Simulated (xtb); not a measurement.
# GFN2-xTB run of C2H9B2P (SMILES CCBBP)

What is the energy change on altering one bond length of C2H9B2P at GFN2-xTB? 

The results are computed with xtb 6.7.1.

15 further runs of the same task are left out: 15 set aside as unsound or not needed.

## (1) The structure to begin with

C2H9B2P: 14 atoms, total charge 0, spin state singlet. SMILES: `CCBBP`. The coordinates come from a GFN2-xTB relaxation. This is one conformer, not always the lowest.

Bond lengths: C1–C2 1.530 Å, C2–B3 1.588 Å, B3–B4 1.624 Å, B4–P5 1.882 Å, C1–H6 1.088 Å, C1–H7 1.088 Å, C1–H8 1.090 Å, C2–H9 1.094 Å, C2–H10 1.097 Å, B3–H11 1.178 Å, B4–H12 1.176 Å, P5–H13 1.386 Å, P5–H14 1.385 Å. Some angles: C1–C2–B3 116.4°, C2–B3–B4 122.6°, B3–B4–P5 122.0°, C1–C2–H9 108.8°, C1–C2–H10 108.5°, B3–C2–H9 111.8°, B3–C2–H10 105.7°, C2–C1–H6 110.7°, C2–C1–H7 110.4°, C2–C1–H8 111.1°.

## (2) Energy and gradient at GFN2-xTB

The input, struc.tmol:

```
$coord
     -3.300992491758      2.300155741633      2.112468142935  c
     -0.702184433388      1.147233832999      1.586349492578  c
     -0.575572783039     -0.924756376347     -0.579654591468  b
      1.871036733253     -2.729520414409     -1.001290284394  b
      4.874132798725     -1.520643715225     -2.472158613497  p
     -4.092636559886      3.119295324875      0.400716424727  h
     -4.600632736708      0.859995462056      2.795339575330  h
     -3.178708314233      3.779716810909      3.539230264289  h
      0.089686401875      0.448148550455      3.362899919600  h
      0.581903365556      2.661773732842      0.988931475539  h
     -2.317956961727     -0.991595989375     -1.964332512026  h
      2.034327967682     -4.839588605167     -0.321669180934  h
      3.958125854335      0.142220788139     -4.277073829649  h
      5.359471159312     -3.452435143385     -4.169737385771  h
$end
```

Command:

```sh
$ xtb struc.tmol --json --gfn2 -c 0 --grad -P 1 > struc.out
```

The program printed:

```text
* xtb version 6.7.1
   ID    Z sym.   atoms
    1    6 c      1, 2
    2    5 b      3, 4
    3   15 p      5
    4    1 h      6-14

           -------------------------------------------------
          |                Calculation Setup                |
           -------------------------------------------------

          program call               : xtb struc.tmol --json --gfn2 -c 0 --grad -P 1
          coordinate file            : struc.tmol
          omp threads                :                     1

           -------------------------------------------------
          |                 G F N 2 - x T B                 |
           -------------------------------------------------

      * Hamiltonian:
        H0-scaling (s, p, d)           1.850000    2.230000    2.230000
        zeta-weighting                 0.500000
      * Dispersion:
        s8                             2.700000
        a1                             0.520000
        a2                             5.000000
        s9                             5.000000
      * Repulsion:
        kExp                           1.500000    1.000000
        rExp                           1.000000
      * Coulomb:
        alpha                          2.000000
        third order                    shell-resolved
        anisotropic                    true
        a3                             3.000000
        a5                             4.000000
        cn-shift                       1.200000
        cn-exp                         4.000000
        max-rad                        5.000000

          ...................................................
          :                      SETUP                      :
          :.................................................:
          :  # basis functions                  35          :
          :  # atomic orbitals                  34          :
          :  # shells                           20          :
          :  # electrons                        28          :
          :  max. iterations                   250          :
          :  Hamiltonian                  GFN2-xTB          :
          :  restarted?                      false          :
          :  GBSA solvation                  false          :
          :  PC potential                    false          :
          :  electronic temp.          300.0000000     K    :
          :  accuracy                    1.0000000          :
          :  -> integral cutoff          0.2500000E+02      :
          :  -> integral neglect         0.1000000E-07      :
          :  -> SCF convergence          0.1000000E-05 Eh   :
          :  -> wf. convergence          0.1000000E-03 e    :
          :  Broyden damping             0.4000000          :
          :  net charge                          0          :
          :  unpaired electrons                  0          :
          ...................................................

 iter      E             dE          RMSdq      gap      omega  full diag
   1    -13.6889165 -0.136889E+02  0.904E+00    2.82       0.0  T
   2    -13.9168866 -0.227970E+00  0.657E+00    2.32       1.0  T
   3    -13.9491898 -0.323032E-01  0.367E+00    3.09       1.0  T
   4    -13.9467287  0.246112E-02  0.154E+00    2.64       1.0  T
   5    -13.9701787 -0.234501E-01  0.484E-01    3.02       1.0  T
   6    -13.9713745 -0.119574E-02  0.309E-01    2.99       1.0  T
   7    -13.9719773 -0.602870E-03  0.862E-02    2.97       1.0  T
   8    -13.9719783 -0.938833E-06  0.425E-02    2.97       1.0  T
   9    -13.9719845 -0.628002E-05  0.641E-03    2.96       4.2  T
  10    -13.9719846 -0.438519E-07  0.243E-03    2.97      11.0  T
  11    -13.9719846 -0.127699E-08  0.141E-03    2.97      18.9  T
  12    -13.9719846 -0.104353E-07  0.443E-04    2.96      60.3  T
  13    -13.9719846 -0.149377E-08  0.104E-04    2.96     258.1  T

   *** convergence criteria satisfied after 13 iterations ***

         #    Occupation            Energy/Eh            Energy/eV
      -------------------------------------------------------------
         1        2.0000           -0.6410744             -17.4445
       ...           ...                  ...                  ...
         8        2.0000           -0.4536212             -12.3437
         9        2.0000           -0.4507250             -12.2649
        10        2.0000           -0.4318412             -11.7510
        11        2.0000           -0.4268684             -11.6157
        12        2.0000           -0.4048057             -11.0153
        13        2.0000           -0.3900444             -10.6136
        14        2.0000           -0.3684405             -10.0258 (HOMO)
        15                         -0.2594794              -7.0608 (LUMO)
        16                         -0.2348415              -6.3904
        17                         -0.1752650              -4.7692
        18                         -0.1173232              -3.1925
        19                         -0.0174506              -0.4749
       ...                                ...                  ...
        34                          0.9709374              26.4206
      -------------------------------------------------------------
                  HL-Gap            0.1089611 Eh            2.9650 eV
             Fermi-level           -0.3139600 Eh           -8.5433 eV

 SCC (total)                   0 d,  0 h,  0 min,  0.005 sec
 SCC setup                      ...        0 min,  0.000 sec (  1.486%)
 Dispersion                     ...        0 min,  0.000 sec (  0.946%)
 classical contributions        ...        0 min,  0.000 sec (  0.382%)
 integral evaluation            ...        0 min,  0.001 sec ( 14.492%)
 iterations                     ...        0 min,  0.003 sec ( 50.815%)
 molecular gradient             ...        0 min,  0.002 sec ( 30.748%)
 printout                       ...        0 min,  0.000 sec (  0.985%)

         :::::::::::::::::::::::::::::::::::::::::::::::::::::
         ::                     SUMMARY                     ::
         :::::::::::::::::::::::::::::::::::::::::::::::::::::
         :: total energy             -13.802719159550 Eh    ::
         :: gradient norm              0.000658396760 Eh/a0 ::
         :: HOMO-LUMO gap              2.964983251603 eV    ::
         ::.................................................::
         :: SCC energy               -13.971981505854 Eh    ::
         :: -> isotropic ES            0.032612221445 Eh    ::
         :: -> anisotropic ES          0.005070234719 Eh    ::
         :: -> anisotropic XC          0.003554424769 Eh    ::
         :: -> dispersion             -0.007177403929 Eh    ::
         :: repulsion energy           0.169262346305 Eh    ::
         :: add. restraining           0.000000000000 Eh    ::
         :: total charge               0.000000000000 e     ::
         :::::::::::::::::::::::::::::::::::::::::::::::::::::

           -------------------------------------------------
          |                Property Printout                |
           -------------------------------------------------

    * Orbital Energies and Occupations

         #    Occupation            Energy/Eh            Energy/eV
      -------------------------------------------------------------
         1        2.0000           -0.6410744             -17.4445
         2        2.0000           -0.5966048             -16.2344
         3        2.0000           -0.5545848             -15.0910
         4        2.0000           -0.4984609             -13.5638
         5        2.0000           -0.4900948             -13.3362
         6        2.0000           -0.4835201             -13.1573
         7        2.0000           -0.4656367             -12.6706
         8        2.0000           -0.4536212             -12.3437
         9        2.0000           -0.4507250             -12.2649
        10        2.0000           -0.4318412             -11.7510
        11        2.0000           -0.4268684             -11.6157
        12        2.0000           -0.4048057             -11.0153
        13        2.0000           -0.3900444             -10.6136
        14        2.0000           -0.3684405             -10.0258 (HOMO)
        15                         -0.2594794              -7.0608 (LUMO)
        16                         -0.2348415              -6.3904
        17                         -0.1752650              -4.7692
        18                         -0.1173232              -3.1925
        19                         -0.0174506              -0.4749
        20                          0.0372573               1.0138
        21                          0.0552308               1.5029
        22                          0.1271332               3.4595
        23                          0.1660311               4.5179
        24                          0.1731930               4.7128
        25                          0.1920873               5.2270
       ...                                ...                  ...
        34                          0.9709374              26.4206
      -------------------------------------------------------------
                  HL-Gap            0.1089611 Eh            2.9650 eV
             Fermi-level           -0.3139600 Eh           -8.5433 eV

     #   Z          covCN         q      C6AA      α(0)
     1   6 c        3.749    -0.100    22.469     6.760
     2   6 c        3.720    -0.129    23.102     6.865
     3   5 b        2.809     0.169    18.727     7.230
     4   5 b        2.859     0.176    18.591     7.198
     5  15 p        2.916    -0.174   168.254    23.306
     6   1 h        0.925     0.031     2.568     2.506
     7   1 h        0.925     0.029     2.607     2.525
     8   1 h        0.925     0.025     2.653     2.547
     9   1 h        0.924     0.029     2.606     2.525
    10   1 h        0.924     0.045     2.378     2.411
    11   1 h        0.936    -0.085     5.066     3.519
    12   1 h        0.937    -0.085     5.046     3.512
    13   1 h        0.977     0.025     2.645     2.541
    14   1 h        0.977     0.043     2.402     2.422

 Mol. C6AA /au·bohr⁶  :       2179.009761
 Mol. C8AA /au·bohr⁸  :      65537.664158
 Mol. α(0) /au        :         75.868556

Wiberg/Mayer (AO) data.
largest (>0.10) Wiberg bond orders for each atom

 ---------------------------------------------------------------------------
     #   Z sym  total        # sym  WBO       # sym  WBO       # sym  WBO
 ---------------------------------------------------------------------------
     1   6 c    3.997 --     2 c    1.016     7 h    0.990     6 h    0.989
                             8 h    0.988
     2   6 c    3.977 --     3 b    1.019     1 c    1.016     9 h    0.964
                            10 h    0.936
     3   5 b    3.228 --     4 b    1.083     2 c    1.019    11 h    0.951
     4   5 b    3.257 --     5 p    1.091     3 b    1.083    12 h    0.944
     5  15 p    3.088 --     4 b    1.091    13 h    0.952    14 h    0.943
     6   1 h    0.999 --     1 c    0.989
     7   1 h    0.999 --     1 c    0.990
     8   1 h    0.999 --     1 c    0.988
     9   1 h    0.999 --     2 c    0.964
    10   1 h    0.998 --     2 c    0.936
    11   1 h    0.993 --     3 b    0.951
    12   1 h    0.993 --     4 b    0.944
    13   1 h    0.999 --     5 p    0.952
    14   1 h    0.998 --     5 p    0.943
 ---------------------------------------------------------------------------

Topologies differ in total number of bonds
Writing topology from bond orders to xtbtopo.mol

molecular dipole:
                 x           y           z       tot (Debye)
 q only:       -0.149      -0.048      -0.030
   full:       -0.293      -0.012      -0.103       0.791
molecular quadrupole (traceless):
                xx          xy          yy          xz          yz          zz
 q only:       -2.381       0.672       0.911       0.394       0.174       1.470
  q+dip:       -5.219      -0.632       2.256       0.397       1.024       2.964
   full:       -5.936       0.181       2.112      -0.128       0.717       3.824

           -------------------------------------------------
          | TOTAL ENERGY              -13.802719159550 Eh   |
          | GRADIENT NORM               0.000658396760 Eh/α |
          | HOMO-LUMO GAP               2.964983251603 eV   |
           -------------------------------------------------

------------------------------------------------------------------------
------------------------------------------------------------------------
 total:
 * wall-time:     0 d,  0 h,  0 min,  0.011 sec
 *  cpu-time:     0 d,  0 h,  0 min,  0.011 sec
 * ratio c/w:     1.000 speedup
 SCF:
 * wall-time:     0 d,  0 h,  0 min,  0.005 sec
 *  cpu-time:     0 d,  0 h,  0 min,  0.005 sec
 * ratio c/w:     1.000 speedup
```

Standard error:

```text
normal termination of xtb
```

Wall time 0.029 s (1 thread of Intel Xeon 6975P-C (Granite Rapids), shared host).

(Continued in part 2 of 2.)
